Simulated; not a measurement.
# TiSn3O8: the cell at several levels of theory, part 3 of 3

The system is TiSn3O8 in the tetragonal host structure, a generated structure that needn't be the ground state.

Plane waves.

## 4. Relaxation with PBEsol

It starts from the cell of step 2.

input.yaml reads:

```yaml
crystal:
  lattice:
    - [3.3359887721, 0.0, 0.0]
    - [0.0, 7.5371057788, 0.0]
    - [0.0, 0.0, 5.5879417166]
  atoms:
    - { symbol: Sn, position: [0.5, 0.0, 0.4814118323] }
    - { symbol: Sn, position: [0.0, 0.7478863998, 0.0288524826] }
    - { symbol: O, position: [0.5, 0.7429735801, 0.3300912654] }
    - { symbol: O, position: [0.0, 0.0, 0.1858470675] }
    - { symbol: O, position: [0.0, 0.0, 0.6784722264] }
    - { symbol: O, position: [0.5, 0.7394708137, 0.8305661619] }
    - { symbol: Ti, position: [0.5, 0.5, 0.4747127963] }
    - { symbol: Sn, position: [0.0, 0.2521136002, 0.0288524826] }
    - { symbol: O, position: [0.5, 0.2570264199, 0.3300912654] }
    - { symbol: O, position: [0.0, 0.5, 0.1755178669] }
    - { symbol: O, position: [0.0, 0.5, 0.625018391] }
    - { symbol: O, position: [0.5, 0.2605291863, 0.8305661619] }
kpoints:
  mp_grid: { grid: [8, 4, 4] }
hamiltonian:
  xc: pbesol
scf:
  occupations: { method: fermi_dirac, width: 0.02 }
relax:
  f_tol: 0.005
  cell: {}
```

Log:

```text
Engine: dft, x86_64-unknown-linux-gnu
Pseudopotentials: kind: paw
Pseudopotential: Sn, paw, valence charge 14, recommended cutoff 420 eV (normal), Sn.paw
Pseudopotential: O, paw, valence charge 6, recommended cutoff 420 eV (normal), O.paw
Pseudopotential: Ti, paw, valence charge 12, recommended cutoff 420 eV (normal), Ti.paw
Functional definition: PBEsol
  exchange = pbesol_x
  correlation = pbesol_c
Crystal: 12 atoms, lattice volume = 140.502 Å³
Basis set: ecut = 420 eV, 2765 PW (Γ), exchange–correlation on 48×108×80 points (8 copies of the dense FFT grid, shifted against one another)
Bands: 63, of which v1, the nominal top of the filled ones, is band 51 counted from 1 (50 counted from 0)
Symmetry: 4 space group operations
Space group: Pmm2 (ITA 25), of the structure as read, at distance tolerance 5.2e-5 Å
k-points: 45 of 128 (time reversal used)
Non-local potential: Sn, projectors of the file, l = 0: 2, l = 1: 2, l = 2: 2, l = 3: 2
Non-local potential: O, projectors of the file, l = 0: 2, l = 1: 2, l = 2: 1
Non-local potential: Ti, projectors of the file, l = 0: 3, l = 1: 2, l = 2: 3, l = 3: 1
PAW form: soft (Blöchl's): semilocal exchange-correlation on the pseudo side does not see the compensation charge
PAW frozen core: Sn, regenerated for the run's functional, and the local potential with it (the file was generated under x = pbe(κ = 0.804, μ = 0.2195149727645171), c = pbe(β = 0.06672455060314922))
PAW frozen core: O, regenerated for the run's functional, and the local potential with it (the file was generated under x = pbe(κ = 0.804, μ = 0.2195149727645171), c = pbe(β = 0.06672455060314922))
PAW frozen core: Ti, regenerated for the run's functional, and the local potential with it (the file was generated under x = pbe(κ = 0.804, μ = 0.2195149727645171), c = pbe(β = 0.06672455060314922))
PAW one-centre angular grid: Sn, 590 points (default); XC on 64 Gauss nodes
PAW one-centre angular grid: O, 110 points (default); XC on 64 Gauss nodes
PAW one-centre angular grid: Ti, 590 points (default); XC on 64 Gauss nodes
Initial density: superposition of atomic densities (neutral atoms: chi_scale 0, normalization atom), corrected by the library's trained network
Initial wavefunctions: pseudopotential atomic-orbital guess
Functional: x = pbesol(κ = 0.804, μ = 0.12345679012345678), c = pbesol(β = 0.046)
SCF iter   1: F=—  HF=-24812.720578 eV  |F-HF|=—  |Δ(HF+E_count)|=         —  Δρ=1.91e-2  dr2=4.45e-1  ethr=1.77e-3  ⟨swp⟩=6.4  Hψ=11207  notcnv=0  defer=14
preconditioner: auto → Resta (q_TF=auto, 2.586 Å⁻¹)  ε∞=4.6  [insulator: Δε(μ)=1.387 eV  Ē_g=16.111 eV  σ=0.020 eV  W_gap=1.00  n_scr=44 (ndim 8)  ℏωp=30.4 eV  f_vac=0.028  D(μ)=0.00/eV (n_scr^D=0)  ε∞_Penn≈4.6]
SCF iter   2: F=—  HF=-24812.631935 eV  |F-HF|=—  |Δ(HF+E_count)|=   8.86e-2  Δρ=7.66e-3  dr2=8.14e-2  ethr=4.37e-4  ⟨swp⟩=2.0  Hψ=4553  notcnv=0  defer=180
SCF iter   3: F=—  HF=-24812.619295 eV  |F-HF|=—  |Δ(HF+E_count)|=   1.26e-2  Δρ=2.80e-3  dr2=8.77e-3  ethr=7.98e-5  ⟨swp⟩=2.3  Hψ=5369  notcnv=0  defer=180
SCF iter   4: F=—  HF=-24812.618342 eV  |F-HF|=—  |Δ(HF+E_count)|=   9.53e-4  Δρ=1.15e-3  dr2=1.59e-3  ethr=8.60e-6  ⟨swp⟩=2.0  Hψ=4184  notcnv=0  defer=180
SCF iter   5: F=—  HF=-24812.617980 eV  |F-HF|=—  |Δ(HF+E_count)|=   3.62e-4  Δρ=4.43e-4  dr2=2.26e-4  ethr=1.56e-6  ⟨swp⟩=2.7  Hψ=4554  notcnv=0  defer=180
SCF iter   6: F=—  HF=-24812.617703 eV  |F-HF|=—  |Δ(HF+E_count)|=   2.77e-4  Δρ=1.39e-4  dr2=2.69e-5  ethr=2.22e-7  ⟨swp⟩=2.1  Hψ=3687  notcnv=0  defer=180
SCF iter   7: F=—  HF=-24812.617987 eV  |F-HF|=—  |Δ(HF+E_count)|=   2.84e-4  Δρ=6.42e-5  dr2=5.28e-6  ethr=2.64e-8  ⟨swp⟩=2.0  Hψ=3884  notcnv=0  defer=180
SCF iter   8: F=—  HF=-24812.617988 eV  |F-HF|=—  |Δ(HF+E_count)|=   1.41e-6  Δρ=2.10e-5  dr2=6.73e-7  ethr=5.18e-9  ⟨swp⟩=2.0  Hψ=3652  notcnv=0  defer=180
SCF iter   9: F=—  HF=-24812.617989 eV  |F-HF|=—  |Δ(HF+E_count)|=   3.48e-7  Δρ=9.02e-6  dr2=1.01e-7  ethr=9.80e-11  ⟨swp⟩=5.0  Hψ=9875  notcnv=0
SCF iter  10: F=-24812.617989 eV  HF=-24812.617989 eV  |F-HF|=3.74e-8  |Δ(HF+E_count)|=   4.47e-8  Δρ=6.87e-6  dr2=6.01e-8  ethr=9.80e-11  ⟨swp⟩=5.0  Hψ=9374  notcnv=0
SCF 1 converged in 10 iterations: F = -24812.617989 eV  dr2 = 6.01e-8
relax step   1: F+E_penalty+E_count = -24812.61798858 eV  Δ(F+E_penalty+E_count) = +0.000e0 eV  max|allowed force component| = 1.620e-1 eV/Å  Δτ_max = 0.0000 Å  P = -6.276 GPa  Ω = 140.502 Å³  (10 SCF iters, dr2 threshold 1.00e-7 eV, accepted)
[... from here on, the SCF cycles and remarks between the steps are left out ...]
relax step   2: F+E_penalty+E_count = -24812.77182193 eV  Δ(F+E_penalty+E_count) = -1.538e-1 eV  max|allowed force component| = 1.867e-1 eV/Å  Δτ_max = 0.0576 Å  P = +1.081 GPa  Ω = 133.299 Å³  energy of the carried Pulay correction = +3.989e-2 eV  (8 SCF iters, dr2 threshold 1.20e-6 eV, accepted)
relax step   3: F+E_penalty+E_count = -24812.78346504 eV  Δ(F+E_penalty+E_count) = -1.164e-2 eV  max|allowed force component| = 1.672e-1 eV/Å  Δτ_max = 0.0196 Å  P = +0.562 GPa  Ω = 133.656 Å³  energy of the carried Pulay correction = +3.787e-2 eV  (6 SCF iters, dr2 threshold 1.20e-6 eV, accepted)
relax step   4: F+E_penalty+E_count = -24812.79208103 eV  Δ(F+E_penalty+E_count) = -8.616e-3 eV  max|allowed force component| = 1.326e-1 eV/Å  Δτ_max = 0.0132 Å  P = +0.287 GPa  Ω = 133.415 Å³  energy of the carried Pulay correction = +3.924e-2 eV  (6 SCF iters, dr2 threshold 1.20e-6 eV, accepted)
relax step   5: F+E_penalty+E_count = -24812.81005965 eV  Δ(F+E_penalty+E_count) = -1.798e-2 eV  max|allowed force component| = 8.436e-2 eV/Å  Δτ_max = 0.0462 Å  P = +0.133 GPa  Ω = 132.031 Å³  energy of the carried Pulay correction = +4.714e-2 eV  (8 SCF iters, dr2 threshold 1.20e-6 eV, accepted)
relax step   6: F+E_penalty+E_count = -24812.80990418 eV  Δ(F+E_penalty+E_count) = +1.555e-4 eV  max|allowed force component| = 1.035e-1 eV/Å  Δτ_max = 0.0154 Å  P = +0.381 GPa  Ω = 132.269 Å³  energy of the carried Pulay correction = +4.577e-2 eV  (7 SCF iters, dr2 threshold 6.61e-7 eV, accepted)
relax step   7: F+E_penalty+E_count = -24812.81100919 eV  Δ(F+E_penalty+E_count) = -1.105e-3 eV  max|allowed force component| = 1.829e-2 eV/Å  Δτ_max = 0.0080 Å  P = +0.020 GPa  Ω = 132.391 Å³  energy of the carried Pulay correction = +4.508e-2 eV  (6 SCF iters, dr2 threshold 1.20e-6 eV, accepted)
relax step   8: F+E_penalty+E_count = -24812.81090923 eV  Δ(F+E_penalty+E_count) = +9.996e-5 eV  max|allowed force component| = 1.738e-2 eV/Å  Δτ_max = 0.0018 Å  P = -0.045 GPa  Ω = 132.411 Å³  energy of the carried Pulay correction = +4.496e-2 eV  (6 SCF iters, dr2 threshold 2.09e-8 eV, accepted)
relax step   9: F+E_penalty+E_count = -24812.81106644 eV  Δ(F+E_penalty+E_count) = -1.572e-4 eV  max|allowed force component| = 6.476e-3 eV/Å  Δτ_max = 0.0011 Å  P = +0.001 GPa  Ω = 132.389 Å³  energy of the carried Pulay correction = +4.509e-2 eV  (6 SCF iters, dr2 threshold 1.89e-8 eV, accepted)
relax step  10: F+E_penalty+E_count = -24812.81103523 eV  Δ(F+E_penalty+E_count) = +3.121e-5 eV  max|allowed force component| = 7.091e-4 eV/Å  Δτ_max = 0.0004 Å  P = -0.001 GPa  Ω = 132.395 Å³  energy of the carried Pulay correction = +4.505e-2 eV  (5 SCF iters, dr2 threshold 2.62e-9 eV, accepted)
relax step  11: F+E_penalty+E_count = -24812.78175168 eV  Δ(F+E_penalty+E_count) = +2.928e-2 eV  max|allowed force component| = 3.403e-3 eV/Å  Δτ_max = 0.0000 Å  P = -0.380 GPa  Ω = 132.395 Å³  stress off target by 5.18e-1 GPa  SCF on the basis re-selected at this cell (its energy is not comparable with the rows above)  (8 SCF iters)
relax step  12: F+E_penalty+E_count = -24812.78602236 eV  Δ(F+E_penalty+E_count) = -4.271e-3 eV  max|allowed force component| = 2.053e-2 eV/Å  Δτ_max = 0.0084 Å  P = +0.015 GPa  Ω = 131.891 Å³  energy of the carried Pulay correction = +2.908e-3 eV  (7 SCF iters, dr2 threshold 6.70e-7 eV, accepted)
relax step  13: F+E_penalty+E_count = -24812.78650220 eV  Δ(F+E_penalty+E_count) = -4.798e-4 eV  max|allowed force component| = 4.234e-3 eV/Å  Δτ_max = 0.0050 Å  P = -0.005 GPa  Ω = 131.846 Å³  energy of the carried Pulay correction = +3.201e-3 eV  (6 SCF iters, dr2 threshold 6.14e-8 eV, accepted)
relax step  14: F+E_penalty+E_count = -24812.78352563 eV  Δ(F+E_penalty+E_count) = +2.977e-3 eV  max|allowed force component| = 4.001e-3 eV/Å  Δτ_max = 0.0000 Å  P = -0.029 GPa  Ω = 131.846 Å³  stress off target by 1.03e-1 GPa  SCF on the basis re-selected at this cell (its energy is not comparable with the rows above)  (7 SCF iters)
relax step  15: F+E_penalty+E_count = -24812.78394002 eV  Δ(F+E_penalty+E_count) = -4.144e-4 eV  max|allowed force component| = 3.966e-3 eV/Å  Δτ_max = 0.0024 Å  P = +0.002 GPa  Ω = 131.788 Å³  energy of the carried Pulay correction = +3.447e-4 eV  (7 SCF iters, dr2 threshold 2.67e-8 eV, accepted)
relax step  16: F+E_penalty+E_count = -24812.78353014 eV  Δ(F+E_penalty+E_count) = +4.099e-4 eV  max|allowed force component| = 3.805e-3 eV/Å  Δτ_max = 0.0000 Å  P = +0.000 GPa  Ω = 131.788 Å³  stress off target by 2.61e-2 GPa  SCF on the basis re-selected at this cell (its energy is not comparable with the rows above)  (6 SCF iters)
basis re-selected at this cell: Δ(F+E_penalty+E_count) = +4.099e-4 eV, ΔP = -0.002 GPa vs the last step (what re-selecting the basis moved, of the pressure what is left beyond the Pulay correction that the steps carried, after the strain that the cell walked since its last selection, with what the two solves' SCF thresholds leave and, on support functions, any second-order correction that the steps lacked; it is no measure of the basis error at this ecutwfc). This SCF's stress stands 2.61e-2 GPa from its target on what of the cell is left free (relax.cell.stress_tol is 5.00e-2 GPa) and its largest allowed force component is 3.81e-3 eV/Å (relax.f_tol is 5.00e-3 eV/Å): within both
SCF converged after 6 iterations
Free energy (F): -24812.783530 eV
Harris-Foulkes:  -24812.783530 eV  (|F-HF|=4.73e-11)
Internal energy: -24812.783530 eV  (E = F + TS)
E sigma→0 (E₀):  -24812.783530 eV
Fermi energy:    11.130515 eV
--- Per-component energies (eV) ---
  E_band       = -273.979927
  E_kinetic    = 2241.210970
  E_local      = -5189.542288  (includes V_loc(G=0)·N_el)
  E_nonlocal   = 308.597599
  E_hartree    = 2542.769592
  E_xc         = -1810.917233
  E_vxc        = -1154.872687  (∫ρ·V_xc dr)
  E_paw        = -14465.510400  (= ΣΔE_a)
  E_vpaw       = -1564.932174  (= ΣTr[D̂ρ^β])
  E_aug_tail   = 0.019555  (compensation charges beyond the density's cutoff)
  E_ewald      = -8440.687533
  E_core_change = 1.276207  (= ΣΔE_core)
  E_smearing   = -0.000000  (= −TS)
  E_closure    = 0.000000  (closes the sum)
  Σ components = -24812.783530   (vs F -24812.783530, Δ=0.00e0)
--- Forces (eV/Å), atoms counted from 1 ---
  atom   1  Sn     0.00000000    -0.00000000     0.00380526
  atom   2  Sn     0.00000000    -0.00360518    -0.00004768
  atom   3  O      0.00000000    -0.00312115    -0.00142289
  atom   4  O     -0.00000000    -0.00000000     0.00138996
  atom   5  O      0.00000000     0.00000000    -0.00235189
  atom   6  O      0.00000000    -0.00103349     0.00169956
  atom   7  Ti    -0.00000000     0.00000000    -0.00324845
  atom   8  Sn    -0.00000000     0.00360518    -0.00004768
  atom   9  O     -0.00000000     0.00312115    -0.00142289
  atom  10  O      0.00000000    -0.00000000     0.00033002
  atom  11  O     -0.00000000    -0.00000000    -0.00038143
  atom  12  O      0.00000000     0.00103349     0.00169956
  max |Σ_I F_I| component: 1.45e-6 eV/Å
--- Stress (GPa, compression-positive) ---
        0.026059      -0.000000       0.000000
       -0.000000      -0.016721       0.000000
        0.000000       0.000000      -0.008710
  P = ⅓ Tr σ = 0.0002 GPa (0.002 kbar)
--- Band table (eV; the first three rows and the last of 45) ---
  k-point 0: bands = ["-45.8689", "-22.2559", "-22.2296", "-22.1324", "-10.6057", "-10.3568", "-10.2625", "-10.1914", "-10.0497", "-9.9469", "-9.9016", "-9.8083", "-9.8076", "-9.7977", "-9.7921", "-9.7232", "-9.7161", "-9.6325", "-9.5997", "-8.7755", "-7.0631", "-6.8900", "-6.6203", "-6.0644", "-6.0242", "-5.6641", "-5.0466", "3.2502", "3.3588", "5.0755", "5.0756", "5.8401", "5.8960", "6.8784", "6.9018", "7.0634", "7.2019", "7.3799", "7.6972", "8.3387", "8.4485", "8.6777", "8.7831", "8.8355", "8.9963", "9.1514", "9.1848", "9.5576", "9.8681", "9.8815", "10.1608", "12.0200", "13.2857", "13.3669", "14.4008", "14.7913", "15.0405", "15.6157", "16.1467", "17.6886", "18.0461", "18.1382", "19.1243"]
[... 3 lines left out ...]
--- Relaxed structure (13 steps of the walk, 13 accepted, 3 SCFs on fresh bases) ---
  F+E_penalty+E_count = -24812.78353014 eV   max|allowed force component| = 3.805e-3 eV/Å   (the final SCF, on the basis selected at the relaxed cell)
  cell:  # Å, volume = 131.7879 Å³
    - [3.3922595260274555, -1.961937253756081e-33, -8.187612161344274e-34]
    - [-4.4326673808375436e-33, 7.253636319024256, -3.311123574683233e-17]
    - [-1.3714644347233941e-33, -2.454836922129008e-17, 5.3558792915989635]
  atoms:
    - { symbol: Sn, position: [0.49999999999999994, 3.362007412921743e-19, 0.49114645563684634] }
    - { symbol: Sn, position: [-6.013740340440618e-37, 0.7477980307711569, 0.013840606969748539] }
    - { symbol: O, position: [0.49999999999999994, 0.7434088353959941, 0.3260957912337886] }
    - { symbol: O, position: [-6.013740340440411e-37, 1.144202948244263e-19, 0.19019284496999966] }
    - { symbol: O, position: [-6.013740340440197e-37, 5.877055488354281e-19, 0.6943179414232749] }
    - { symbol: O, position: [0.49999999999999994, 0.734452190076456, 0.8146442073768064] }
    - { symbol: Ti, position: [0.49999999999999994, 0.49999999999999994, 0.49148483326137854] }
    - { symbol: Sn, position: [-6.013740340440177e-37, 0.25220196922884314, 0.013840606969748537] }
    - { symbol: O, position: [0.49999999999999994, 0.2565911646040061, 0.3260957912337886] }
    - { symbol: O, position: [-6.013740340440732e-37, 0.49999999999999994, 0.18133587467418846] }
    - { symbol: O, position: [-6.013740340440625e-37, 0.49999999999999994, 0.6423608390736232] }
    - { symbol: O, position: [0.49999999999999994, 0.2655478099235439, 0.8146442073768064] }
```

It took 36 s on 1 × NVIDIA H100 80GB HBM3 with 2 threads of AMD EPYC 7R13 (Zen 3), shared host; peak host memory 1.3 GiB.

Step by step:

| step | energy change (meV/atom) | largest force (eV/Å) | pressure (GPa) | volume (Å³/atom) |
| --- | --- | --- | --- | --- |
| 1 | 0.0 | 0.1620 | -6.28 | 11.708 |
| 2 | -12.8 | 0.1867 | 1.08 | 11.108 |
| 3 | -13.8 | 0.1672 | 0.56 | 11.138 |
| 4 | -14.5 | 0.1326 | 0.29 | 11.118 |
| 5 | -16.0 | 0.0844 | 0.13 | 11.003 |
| 6 | -16.0 | 0.1035 | 0.38 | 11.022 |
| 7 | -16.1 | 0.0183 | 0.02 | 11.033 |
| 8 | -16.1 | 0.0174 | -0.05 | 11.034 |
| 9 | -16.1 | 0.0065 | 0.00 | 11.032 |
| 10 | -16.1 | 0.0007 | 0.00 | 11.033 |
| 11 | -13.6 | 0.0034 | -0.38 | 11.033 |
| 12 | -14.0 | 0.0205 | 0.02 | 10.991 |
| 13 | -14.0 | 0.0042 | -0.01 | 10.987 |
| 14 | -13.8 | 0.0040 | -0.03 | 10.987 |
| 15 | -13.8 | 0.0040 | 0.00 | 10.982 |
| 16 | -13.8 | 0.0038 | 0.00 | 10.982 |


The table lists every geometry solved, with passes on a fresh basis, whose energies don't compare exactly with the rows above.

```
                       before   after   change
                a (Å)   3.336   3.392  +1.69 %
                b (Å)   7.537   7.254  -3.76 %
                c (Å)   5.588   5.356  -4.15 %
     volume (Å³/atom)  11.708  10.982  -6.20 %
shortest distance (Å)   1.868   1.879  +0.60 %
          space group    Pmm2    Pmm2     same
```

## 5. Results

What follows sums up all 3 parts.

```
 level  a (Å)  b (Å)  c (Å)  volume (Å³/atom)  space group  SCF geometries
   PBE  3.336  7.537  5.588            11.708         Pmm2              33
r2SCAN  3.371  7.289  5.400            11.057         Pmm2              10
PBEsol  3.392  7.254  5.356            10.982         Pmm2              16
```

The first relaxation changed the volume by +39.5 % from the start. PBEsol gives the smallest cell and PBE the largest; they differ by 6.6 % in volume, a mean of 2.2 % in length. The meshes differ: PBE 8×4×6, r2SCAN 8×4×4, PBEsol 8×4×4.
